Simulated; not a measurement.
# GeH₅NS: a barrier at many levels of theory

Aim: the barrier and energy of one elementary step (S2–H4 formed, Ge1–S2 broken, N3–H4 broken) from LDA up to coupled cluster, on fixed structures, to see where each rung fails.

Computed with an electronic-structure code, Gaussian basis. Level: single points in def2-TZVPP on PBE0-D4/def2-TZVP structures.

Levels: SPW92, PBE-D4, BLYP-D4, r2SCAN-D4, B97M-V, PBE0-D4, B3LYP-D4, r2SCAN0-D4, BHLYP-D4, CAM-B3LYP-D4, wB97X-V, wB97M-V, B2PLYP, PBE-QIDH, RPA on PBE, Hartree-Fock, MP2, CCSD, CCSD(T). The reference is CCSD(T) at the basis limit, from triple and quadruple zeta. Zero-point energies come from PBE0-D4 vibrations.

Correlated methods freeze the cores. Filled d shells of the heavier atoms are correlated. B3LYP uses VWN-RPA correlation. B2PLYP carries no dispersion term here.

13 further runs of the same task are left out: 13 set aside as unsound or not needed.

## Step 1: Start, saddle and end, as given

Charge 0, multiplicity 1. The folders r, ts and p hold the start, the saddle and the end; their coordinates stand in the first inputs.

| pair | r (Å) | ts (Å) | p (Å) |
| --- | --- | --- | --- |
| S2–H4 | 3.484 | 1.448 | 1.343 |
| Ge1–S2 | 2.217 | 2.663 | 2.989 |
| N3–H4 | 1.011 | 1.765 | 3.135 |

## Step 2: wB97M-V/def2-TZVPP

Contents of r/in.yaml:

```yaml
crystal:
  periodic: [false, false, false]
  atoms:
    - {symbol: Ge, position_ang: [0.196808, 0.006178, 0.648389]}
    - {symbol: S, position_ang: [2.118958, 0.131267, -0.450078]}
    - {symbol: N, position_ang: [-1.145713, 0.086466, -0.598698]}
    - {symbol: H, position_ang: [-1.201825, 0.962757, -1.098798]}
    - {symbol: H, position_ang: [0.016722, -1.334159, 1.378535]}
    - {symbol: H, position_ang: [0.272770, 1.175692, 1.652303]}
    - {symbol: H, position_ang: [1.803887, -0.872016, -1.285748]}
    - {symbol: H, position_ang: [-2.061606, -0.156085, -0.246008]}
basis:
  gaussian: {orbitals: def2-TZVPP}
hamiltonian: {xc: {name: wB97M-V}}
```

Contents of ts/in.yaml:

```yaml
crystal:
  periodic: [false, false, false]
  atoms:
    - {symbol: Ge, position_ang: [-0.238454, -0.103135, 0.929438]}
    - {symbol: S, position_ang: [1.448181, 0.465568, -1.051465]}
    - {symbol: N, position_ang: [-1.434674, -0.077996, -0.336023]}
    - {symbol: H, position_ang: [0.030229, 0.259507, -1.260057]}
    - {symbol: H, position_ang: [0.430596, -1.441236, 1.269491]}
    - {symbol: H, position_ang: [0.037015, 0.962121, 2.013762]}
    - {symbol: H, position_ang: [1.734166, -0.828111, -1.272917]}
    - {symbol: H, position_ang: [-2.007060, 0.763383, -0.292331]}
basis:
  gaussian: {orbitals: def2-TZVPP}
hamiltonian: {xc: {name: wB97M-V}}
```

Contents of p/in.yaml:

```yaml
crystal:
  periodic: [false, false, false]
  atoms:
    - {symbol: Ge, position_ang: [-0.430700, -0.135654, 0.991159]}
    - {symbol: S, position_ang: [1.671028, 0.454728, -1.051159]}
    - {symbol: N, position_ang: [-1.847487, -0.190530, 0.032633]}
    - {symbol: H, position_ang: [0.585132, 0.440086, -1.842101]}
    - {symbol: H, position_ang: [0.297462, -1.457870, 1.254129]}
    - {symbol: H, position_ang: [0.110114, 1.012655, 1.870776]}
    - {symbol: H, position_ang: [1.906736, -0.850150, -1.261326]}
    - {symbol: H, position_ang: [-2.292287, 0.726837, 0.005788]}
basis:
  gaussian: {orbitals: def2-TZVPP}
hamiltonian: {xc: {name: wB97M-V}}
```

The command line of these runs was not kept.

Further steps of the session: CCSD(T)/def2-TZVPP; MP2/def2-QZVPP; Vibrations of the start structure; Vibrations of the end structure.

Before running it: what results should come out? Wanted: barrier, CCSD(T)/CBS; reverse barrier, CCSD(T)/CBS; step energy, CCSD(T)/CBS; barrier with zero-point energy; step energy with zero-point energy; imaginary mode at the saddle; largest T1 diagnostic.

The runs gave:

| quantity | value |
| --- | --- |
| barrier, CCSD(T)/CBS | 282.4 kJ/mol |
| reverse barrier, CCSD(T)/CBS | 30.5 kJ/mol |
| step energy, CCSD(T)/CBS | +252.0 kJ/mol |
| barrier with zero-point energy | 265.2 kJ/mol |
| step energy with zero-point energy | +238.4 kJ/mol |
| imaginary mode at the saddle | 576i cm⁻¹ |
| largest T1 diagnostic | 0.017 |

**Reading.** The functionals run from B97M-V, off by -3.0 kJ/mol, to SPW92, off by -37.7 kJ/mol, against CCSD(T)/CBS. Mean unsigned error by rung: LDA 37.7, GGA 35.8, meta-GGA 7.6, hybrid 11.9, range-separated hybrid 9.5, double hybrid 8.3 kJ/mol. PBE-D4 gives a barrier 35.0 kJ/mol too low, outside chemical accuracy (1 kcal/mol, 4.2 kJ/mol). Every functional without exact exchange puts the barrier too low, the usual mark of self-interaction error, which favours the spread-out density of a saddle. The barrier rises with the share of exact exchange, from BLYP-D4 through B3LYP-D4 to BHLYP-D4 (-36.6, -9.4, +25.3 kJ/mol). Hartree-Fock, with no correlation, is off by +68.1 kJ/mol. Zero-point motion lowers the barrier by 17.2 kJ/mol.

Timing: 97 of the runs behind this (inputs of 3 to 8 atoms) took 0.15 to 59 s of wall time each (median 2 s), on 4 threads (processor not recorded). Of these: CCSD(T)/def2-QZVPP (3 atoms), 1.1 s; BHLYP-D4/def2-TZVPP (5 runs, 3 to 8 atoms), 0.2 to 1.8 s each; CAM-B3LYP-D4/def2-TZVPP (5 runs, 3 to 8 atoms), 0.3 to 2.4 s each; wB97X-V/def2-TZVPP (5 runs, 3 to 8 atoms), 0.55 to 5.5 s each; MP2/def2-QZVPP (4 runs, 5 to 8 atoms), 3.4 to 12 s each; PBE0-D4/def2-TZVP vibrational analysis (5 runs, 3 to 8 atoms), 0.8 to 59 s each. Each time covers all that its run computed. The program was a development build.
